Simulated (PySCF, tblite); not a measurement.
# C₄H₇GePS: geometry, infrared bands and NMR shifts

Aim: predict the infrared bands and NMR shifts of C₄H₇GePS (`[GeH3][PH]c1cccs1`).

The runs use tblite 0.8.0 and PySCF 2.14.0, with density-fitted response routines of our own; the level of theory stands in each step. All values are computed, except where a source is named. Atoms are numbered from 0 throughout.

## Step 1: The molecule as given

14 atoms, charge 0, multiplicity 1; geometry from: force field or distance geometry start.

Bonds of the start (Å): Ge0–P1 2.26, P1–C2 1.82, C2–C3 1.35, C3–C4 1.35, C4–C5 1.35, C5–S6 1.81, S6–C2 1.89, Ge0–H7 1.54, Ge0–H8 1.56, Ge0–H9 1.56, P1–H10 1.47, C3–H11 1.12, C4–H12 1.11, C5–H13 1.09.

## Step 2: Relaxing the molecule with GFN2-xTB

The job: settings as JSON, then the geometry in Å.

```
{"job": {"kind": "relax", "xc": "GFN2-xTB", "basis": "xTB"}, "charge": 0, "multiplicity": 1}
Ge    -2.822100    -0.277700     0.063800
P     -1.301500     0.720900     1.398500
C      0.423600     0.514000     0.841300
C      0.873200    -0.322600    -0.112900
C      2.195500    -0.308800    -0.362300
C      2.947600     0.568200     0.333100
S      1.907000     1.498100     1.480100
H     -2.226000    -1.389500    -0.823600
H     -3.475000     0.867000    -0.775400
H     -3.960000    -0.914300     0.927900
H     -1.421800     0.333900     2.810400
H      0.178600    -1.025800    -0.639900
H      2.652400    -0.972900    -1.122800
H      4.027900     0.709000     0.239700
```

Run with:

```console
$ OMP_NUM_THREADS=1 python probes_run.py task.json out
```

One launch serves the whole session: the jobs run in the order shown.

Log:

```text
step      E/eV     max force
  0    -537.42117    3.794
  1    -537.78496    1.905
  2    -537.98752    1.553
  3    -538.21099    1.431
  4    -538.30708    1.190
  5    -538.44041    0.768
  6    -538.47076    0.522
  7    -538.50850    0.428
  8    -538.52157    0.351
  9    -538.53579    0.289
 10    -538.54465    0.316
 11    -538.55345    0.256
 12    -538.56060    0.214
 13    -538.56981    0.243
 14    -538.57789    0.240
 15    -538.58324    0.179
 16    -538.58603    0.105
 17    -538.58783    0.115
 18    -538.59016    0.163
 19    -538.59290    0.164
 20    -538.59514    0.107
 21    -538.59671    0.081
 22    -538.59806    0.083
 23    -538.59935    0.098
 24    -538.60037    0.085
 25    -538.60107    0.058
 26    -538.60167    0.078
 27    -538.60245    0.082
 28    -538.60352    0.115
 29    -538.60452    0.106
 30    -538.60515    0.065
 31    -538.60557    0.062
 32    -538.60597    0.075
 33    -538.60646    0.078
 34    -538.60698    0.080
 35    -538.60735    0.052
 36    -538.60755    0.035
 37    -538.60773    0.050
 38    -538.60799    0.067
 39    -538.60841    0.073
 40    -538.60897    0.067
 41    -538.60959    0.069
 42    -538.61020    0.058
 43    -538.61083    0.063
 44    -538.61158    0.078
 45    -538.61238    0.071
 46    -538.61309    0.065
 47    -538.61372    0.075
 48    -538.61446    0.086
 49    -538.61558    0.090
 50    -538.61708    0.090
 51    -538.61851    0.084
 52    -538.61961    0.081
 53    -538.62063    0.080
 54    -538.62199    0.129
 55    -538.62414    0.184
 56    -538.62741    0.186
 57    -538.63134    0.117
 58    -538.63316    0.095
 59    -538.63457    0.130
 60    -538.63628    0.114
 61    -538.63868    0.107
 62    -538.64178    0.112
 63    -538.64327    0.121
 64    -538.64496    0.117
 65    -538.64720    0.093
 66    -538.64865    0.072
 67    -538.64948    0.059
 68    -538.65001    0.056
 69    -538.65050    0.058
 70    -538.65123    0.077
 71    -538.65211    0.075
 72    -538.65316    0.096
 73    -538.65410    0.094
 74    -538.65506    0.073
 75    -538.65575    0.058
 76    -538.65625    0.057
 77    -538.65674    0.056
 78    -538.65745    0.069
 79    -538.65837    0.077
 80    -538.65917    0.059
 81    -538.65961    0.045
 82    -538.65991    0.050
 83    -538.66024    0.056
 84    -538.66071    0.044
 85    -538.66110    0.041
 86    -538.66159    0.048
 87    -538.66220    0.062
 88    -538.66283    0.054
 89    -538.66322    0.036
 90    -538.66341    0.036
 91    -538.66355    0.033
 92    -538.66376    0.030
 93    -538.66398    0.029
 94    -538.66414    0.026
 95    -538.66423    0.022
 96    -538.66429    0.020
 97    -538.66435    0.018
 98    -538.66442    0.025
 99    -538.66450    0.026
100    -538.66460    0.022
101    -538.66468    0.016
102    -538.66474    0.017
103    -538.66477    0.018
104    -538.66480    0.018
105    -538.66485    0.019
106    -538.66492    0.027
107    -538.66505    0.040
108    -538.66533    0.054
109    -538.66596    0.073
110    -538.66710    0.115
111    -538.66881    0.164
112    -538.67218    0.182
113    -538.67600    0.119
114    -538.67360    0.401
115    -538.68000    0.103
116    -538.68216    0.108
117    -538.68446    0.280
118    -538.68848    0.096
119    -538.69119    0.086
120    -538.68969    0.354
121    -538.69526    0.072
122    -538.69675    0.073
123    -538.69521    0.216
124    -538.69942    0.075
125    -538.70039    0.068
126    -538.70185    0.127
127    -538.70342    0.065
128    -538.70395    0.086
129    -538.70463    0.073
130    -538.70493    0.079
131    -538.70522    0.052
132    -538.70546    0.055
133    -538.70565    0.056
134    -538.70590    0.054
135    -538.70635    0.037
136    -538.70667    0.042
137    -538.70705    0.046
138    -538.70749    0.046
139    -538.70760    0.066
140    -538.70797    0.040
141    -538.70819    0.037
142    -538.70852    0.042
143    -538.70880    0.047
144    -538.70921    0.079
145    -538.70976    0.084
146    -538.71023    0.150
147    -538.71073    0.135
148    -538.71183    0.054
149    -538.71249    0.124
150    -538.71311    0.093
151    -538.71409    0.059
152    -538.71440    0.102
153    -538.71542    0.054
154    -538.71644    0.063
155    -538.71797    0.252
156    -538.71911    0.072
157    -538.72011    0.082
158    -538.72005    0.186
159    -538.72139    0.057
160    -538.72179    0.044
161    -538.72265    0.056
162    -538.72297    0.078
163    -538.72328    0.059
164    -538.72355    0.038
165    -538.72385    0.072
166    -538.72409    0.071
167    -538.72436    0.080
168    -538.72479    0.051
169    -538.72503    0.048
170    -538.72531    0.034
171    -538.72554    0.064
172    -538.72579    0.048
173    -538.72594    0.032
174    -538.72602    0.025
175    -538.72610    0.023
176    -538.72617    0.023
177    -538.72623    0.024
178    -538.72629    0.024
179    -538.72637    0.032
180    -538.72642    0.042
181    -538.72652    0.021
182    -538.72659    0.019
183    -538.72668    0.021
184    -538.72678    0.022
185    -538.72690    0.026
186    -538.72696    0.020
187    -538.72701    0.015
188    -538.72705    0.018
189    -538.72708    0.016
190    -538.72711    0.008
```

Relaxation path: (not every step is listed)

```
step  energy from step 0 (eV)  largest force (eV/Å)
   0                   0.0000                3.7938
   1                  -0.3638                1.9048
   2                  -0.5664                1.5527
   3                  -0.7898                1.4315
   4                  -0.8859                1.1898
   5                  -1.0192                0.7681
   6                  -1.0496                0.5220
   7                  -1.0873                0.4278
   8                  -1.1004                0.3510
  25                  -1.1799                0.0584
  42                  -1.1890                0.0585
  59                  -1.2134                0.1299
  76                  -1.2351                0.0571
  93                  -1.2428                0.0292
 110                  -1.2459                0.1150
 127                  -1.2823                0.0648
 144                  -1.2880                0.0786
 161                  -1.3015                0.0564
 178                  -1.3051                0.0243
 185                  -1.3057                0.0258
 186                  -1.3058                0.0197
 187                  -1.3058                0.0153
 188                  -1.3059                0.0177
 189                  -1.3059                0.0160
 190                  -1.3059                0.0081
```

Close pairs (by a distance rule), those that changed most:

| bond | before (Å) | after (Å) | change (Å) |
| --- | --- | --- | --- |
| C2–S6 | 1.891 | 1.737 | -0.154 |
| C5–S6 | 1.806 | 1.717 | -0.089 |
| P1–H10 | 1.469 | 1.395 | -0.074 |
| C3–C4 | 1.346 | 1.411 | +0.065 |
| Ge0–H9 | 1.564 | 1.501 | -0.063 |
| Ge0–H8 | 1.562 | 1.500 | -0.062 |
| Ge0–P1 | 2.256 | 2.305 | +0.048 |
| C3–H11 | 1.120 | 1.076 | -0.044 |

The final coordinates are the input of the step that follows.

## Step 3: Vibrational analysis with GFN2-xTB

The job: settings as JSON, then the geometry in Å.

```
{"job": {"kind": "ir", "xc": "GFN2-xTB", "basis": "xTB"}, "charge": 0, "multiplicity": 1}
Ge    -2.526994    -0.668629     0.566434
P     -1.417400     1.335344     0.819206
C      0.239979     0.684547     0.487742
C      0.902447     0.738590    -0.704294
C      2.184012     0.150485    -0.651353
C      2.486001    -0.333963     0.579562
S      1.210027    -0.089541     1.702929
H     -1.927541    -1.840132     1.292452
H     -2.570237    -1.063283    -0.880407
H     -3.955590    -0.566950     1.015496
H     -1.342192     1.190260     2.204120
H      0.482463     1.189700    -1.586572
H      2.851717     0.095738    -1.492686
H      3.382630    -0.822639     0.905229
```

Log:

```text
mode    cm-1     km/mol
  1      22.4      0.68
  2      58.3      0.06
  3      83.1      0.05
  4     186.4      0.63
  5     204.9      2.10
  6     350.2     14.29
  7     384.8     32.20
  8     394.7     12.44
  9     414.9      2.47
 10     463.4      9.73
 11     531.4      0.57
 12     633.4      3.67
 13     713.4    191.77
 14     722.9     12.18
 15     737.5     44.57
 16     762.9    528.10
 17     808.5      9.73
 18     834.5     16.48
 19     846.9      4.87
 20     850.6     45.84
 21     854.8     67.16
 22     864.4    114.09
 23     974.5     11.33
 24    1073.7      0.50
 25    1091.3      1.94
 26    1181.0      2.10
 27    1331.0      2.79
 28    1438.0     13.23
 29    1535.6      2.20
 30    1917.4    108.15
 31    2011.0    450.75
 32    2028.5    406.18
 33    2256.3    100.08
 34    3115.9     11.72
 35    3129.0     21.34
 36    3163.6      7.26
```

Which atoms move in the most intense modes:

| cm⁻¹ | km/mol | atoms |
| --- | --- | --- |
| 713 | 191.8 | H10 55 %, H7 14 %, H9 11 % |
| 763 | 528.1 | H8 28 %, H9 25 %, H10 21 %, H7 20 % |
| 855 | 67.2 | H9 38 %, H7 22 %, H8 15 % |
| 864 | 114.1 | H8 45 %, H7 36 %, H9 12 % |
| 1917 | 108.2 | H7 46 %, H9 30 %, H8 23 % |
| 2011 | 450.8 | H7 52 %, H9 32 %, H8 15 % |
| 2028 | 406.2 | H8 61 %, H9 37 % |
| 2256 | 100.1 | H10 97 % |

## Step 4: NMR shieldings: PBE0/pcSseg-1

The job, as its differences from that of step 3:

```diff
@@ -1,2 +1,2 @@
-{"job": {"kind": "ir", "xc": "GFN2-xTB", "basis": "xTB"}, "charge": 0, "multiplicity": 1}
+{"job": {"kind": "nmr", "xc": "PBE0", "basis": "pcSseg-1"}, "charge": 0, "multiplicity": 1}
 Ge    -2.526994    -0.668629     0.566434
```

Method: GIAO PBE0/pcSseg-1 NMR shielding, non-relativistic, gas phase.

Log:

```text
coarse grid: 58168 points
cycle   1  E = -2972.1166601781  dE =  4.352e-01  |g| = 8.769e-01  |ddm| = 3.920e+00
cycle   2  E = -2972.0728932290  dE =  4.377e-02  |g| = 9.175e-01  |ddm| = 1.052e+00
cycle   3  E = -2972.1693654853  dE = -9.647e-02  |g| = 1.677e-01  |ddm| = 8.424e-01
cycle   4  E = -2972.1761789299  dE = -6.813e-03  |g| = 7.397e-02  |ddm| = 2.883e-01
cycle   5  E = -2972.1774685549  dE = -1.290e-03  |g| = 9.502e-03  |ddm| = 8.436e-02
cycle   6  E = -2972.1774893737  dE = -2.082e-05  |g| = 4.020e-03  |ddm| = 1.596e-02
cycle   7  E = -2972.1774931059  dE = -3.732e-06  |g| = 9.691e-04  |ddm| = 4.484e-03
final grid: 119152 points
cycle   8  E = -2972.1775100540  dE =  3.009e-07  |g| = 1.527e-03  |ddm| = 3.263e-03
cycle   9  E = -2972.1775087094  dE =  1.345e-06  |g| = 2.755e-03  |ddm| = 4.384e-03
cycle  10  E = -2972.1775106279  dE = -1.919e-06  |g| = 3.024e-04  |ddm| = 2.907e-03
cycle  11  E = -2972.1775106513  dE = -2.348e-08  |g| = 3.714e-05  |ddm| = 3.211e-04
cycle  12  E = -2972.1775106517  dE = -3.220e-10  |g| = 8.933e-06  |ddm| = 5.148e-05
converged SCF energy = -2972.1775106517

GIAO shielding tensors (ppm)
atom      isotropic    diamagn.    paramagn.     s11        s22        s33       span
  0 Ge    1559.189    2756.455   -1197.266   1440.775   1536.038   1700.753    259.978
  1 P      520.885     965.489    -444.604    419.591    474.774    668.291    248.700
  2 C       47.284     268.096    -220.812    -30.717     32.826    139.744    170.461
  3 C       47.034     250.168    -203.134    -44.111     41.984    143.230    187.341
  4 C       54.097     253.308    -199.212    -25.283     40.339    147.233    172.516
  5 C       47.383     262.031    -214.648    -38.212     41.548    138.812    177.024
  6 S      240.381    1057.853    -817.472     82.165    293.788    345.192    263.027
  7 H       27.835      29.387      -1.552     20.537     24.565     38.403     17.866
  8 H       28.130      29.456      -1.326     21.520     23.644     39.226     17.705
  9 H       27.850      28.781      -0.932     21.162     21.679     40.708     19.546
 10 H       27.718      29.033      -1.315     22.575     27.359     33.220     10.645
 11 H       24.367      31.942      -7.575     21.005     23.004     29.093      8.088
 12 H       24.573      30.396      -5.823     21.445     24.812     27.463      6.018
 13 H       24.461      30.768      -6.307     21.589     23.807     27.987      6.398
```

Run time: 1.8 min. Hardware: 1 thread, shared host.

Shifts follow as δ = σ(reference) − σ, with reference shieldings (ppm) from runs at the same level and on the same kind of geometry: ¹H TMS 31.72, ¹³C TMS 186.9, ³¹P H3PO4 318.4, ³³S CS2 504, ⁷³Ge GeMe4 1331. The references are single molecules in the gas phase, so shifts against H2O, NH3, PH3, H3PO4 or CFCl3 are not on the usual liquid scales and can be off by tens of ppm. Atoms listed in one row are averaged.

| atoms | environment | σ (ppm) | δ (ppm) |
| --- | --- | --- | --- |
| C3 | aromatic CH | 47.0 | 139.9 |
| C2 | substituted aromatic carbon next to the ring sulfur | 47.3 | 139.6 |
| C5 | aromatic CH next to the ring sulfur | 47.4 | 139.5 |
| C4 | aromatic CH | 54.1 | 132.8 |
| H11 | hydrogen on an aromatic CH | 24.37 | 7.35 |
| H13 | hydrogen on an aromatic CH next to the ring sulfur | 24.46 | 7.26 |
| H12 | hydrogen on an aromatic CH | 24.57 | 7.14 |
| H10 | hydrogen on a phosphorus bonded to C, Ge | 27.72 | 4.00 |
| H7, H8, H9 | hydrogen on a germanium bonded to P | 27.94 | 3.78 |
| Ge0 | germanium bonded to P, 3 H | 1559 | -228 |
| P1 | phosphorus bonded to C, Ge, H | 520.9 | -202.5 |
| S6 | aromatic ring sulfur | 240 | 263 |

The run also stored atomic charges by several schemes (e):

```csv
atoms,Mulliken,IAO,Hirshfeld,ESP fit
Ge0,0.05,0.31,0.23,0.36
P1,0.19,0.14,0.04,-0.29
C2,-0.62,-0.36,-0.09,0.04
C3,0.01,-0.18,-0.07,-0.03
C4,-0.05,-0.18,-0.07,-0.40
C5,-0.27,-0.32,-0.08,-0.13
S6,0.30,0.33,0.11,-0.02
```

Mayer bond orders: Ge0–P1 0.95, P1–C2 0.94, C2–C3 1.54, C3–C4 1.28, C4–C5 1.58, C5–S6 1.17, S6–C2 1.14.

Ring of atoms C2, C3, C4, C5, S6: NICS(0) -12.0, NICS(1) -11.0, NICS(1)zz -25.6 ppm (means of both faces).

The fields below are evaluated on a grid from the run's orbitals.

Frontier orbitals at PBE0/pcSseg-1, with the share of their density that lies nearest to each atom:

```csv
orbital,energy (eV),lies on
HOMO,-6.62,"P1 20 %; C2, C5 about 20 % each; C3 10 %"
LUMO,-0.93,"C2, C5 about 19 % each; S6 17 %; C3 11 %"
```

ELF in a plane through or near 5 of the atoms.

Ten even steps from '0' (0.00) to '9' (1.00):
```
0000000000000000000000000000
0000000000000000000000000000
0000000000000000000000000000
0000000000000000000000000000
0000000000012000013310000000
0000016730023100047730000000
0000079992245300168841000000
0000089995766510156543551000
0000049972876630231228996000
0000002542534640215719999100
0000000377502441223529999100
0000003622655520143138996000
0000038972875840034324661000
0000049995752870012210100000
0000016741378972000000000000
0000000100269961000000000000
0000000000146630000000000000
0000000000012200000000000000
0000000000000000000000000000
0000000000000000000000000000
```
The map spans 13.3 Å across and 9.1 Å up, centred on the molecule. Atoms in the plane (x, y in Å): Ge0 (2.6, 0.1), C4 (-2.3, 0.5), C5 (-2.3, -0.8), H9 (4.1, 0.0), H12 (-3.1, 1.2).

log10 of the density (e/Å³) in the same plane.

Values, 10 rows by 14 columns:
```
-4.0 -4.0 -4.0 -4.0 -4.0 -4.0 -4.0 -4.0 -4.0 -4.0 -4.0 -4.0 -4.0 -4.0
-4.0 -4.0 -4.0 -4.0 -3.9 -3.4 -3.2 -3.7 -3.7 -3.3 -3.5 -4.0 -4.0 -4.0
-4.0 -4.0 -3.7 -2.7 -2.4 -2.1 -1.8 -2.6 -2.5 -2.0 -2.3 -3.0 -4.0 -4.0
-4.0 -4.0 -2.6 -1.1 -0.5 -0.8 -0.8 -1.7 -1.5 -0.8 -1.1 -1.9 -2.8 -4.0
-4.0 -4.0 -2.4 -0.8  0.3  0.1 -0.4 -1.1 -1.0  0.1 -0.2 -0.7 -1.9 -3.5
-4.0 -4.0 -2.7 -1.4  0.1 -0.1 -0.7 -0.9 -0.9  0.6  0.1 -0.2 -1.7 -3.4
-4.0 -4.0 -2.5 -0.9  0.2  0.1  0.0 -0.9 -1.4 -0.8 -1.1 -1.5 -2.4 -3.8
-4.0 -4.0 -2.9 -1.6 -1.1 -0.6 -0.1 -1.0 -2.2 -2.1 -2.3 -2.8 -3.6 -4.0
-4.0 -4.0 -4.0 -3.1 -2.5 -1.7 -1.3 -1.9 -3.0 -3.3 -3.5 -4.0 -4.0 -4.0
-4.0 -4.0 -4.0 -4.0 -4.0 -3.2 -2.9 -3.4 -4.0 -4.0 -4.0 -4.0 -4.0 -4.0
```
The map spans 13.3 Å across and 9.1 Å up, centred on the molecule. Atoms in the plane (x, y in Å): Ge0 (2.6, 0.1), C4 (-2.3, 0.5), C5 (-2.3, -0.8), H9 (4.1, 0.0), H12 (-3.1, 1.2).

On the surface of density 0.002 e/bohr³ the electrostatic potential runs from -0.65 V near P1 to 1.07 V near H13.

## Step 5: Outcome

| quantity | value |
| --- | --- |
| strongest single infrared mode (GFN2-xTB) | 763 cm⁻¹, 528 km/mol |
| zero-point energy (GFN2-xTB) | 54.3 kcal/mol |
| ¹³C shifts against TMS (PBE0/pcSseg-1) | 139.9, 139.6, 139.5, 132.8 ppm |
| ¹H shifts against TMS (PBE0/pcSseg-1, means over atoms taken as alike) | 7.35, 7.26, 7.14, 4.00, 3.78 ppm |
| ⁷³Ge shifts against GeMe4 (PBE0/pcSseg-1) | -228 ppm |
| ³¹P shifts against H3PO4 (PBE0/pcSseg-1) | -202.5 ppm |
| ³³S shifts against CS2 (PBE0/pcSseg-1) | 263 ppm |
| surface potential, least and greatest | -0.65 V and 1.07 V |

**Reading.** Relaxing lowered the energy by 1.306 eV in 190 steps; the close pair that moved most is C2–S6, from 1.891 to 1.737 Å. No mode is imaginary among the 36: a minimum at this level. The strongest single mode, at 763 cm⁻¹, is spread over several atoms, H8, H9, H10, H7 among them. GFN2-xTB is a fitted tight-binding method: band positions and strengths are rough. Its intensities can rank the bands wrongly. NICS(1)zz of -26 ppm above the planar ring from C2 marks a diatropic (aromatic) ring current. At PBE0/pcSseg-1, counted by nearest atom on the grid, the HOMO lies on P1 20 %; C2, C5 about 20 % each, the LUMO on C2, C5 about 19 % each; S6 17 %. Spin-orbit coupling is left out, which matters for shieldings and couplings at and beside the heavy atoms.
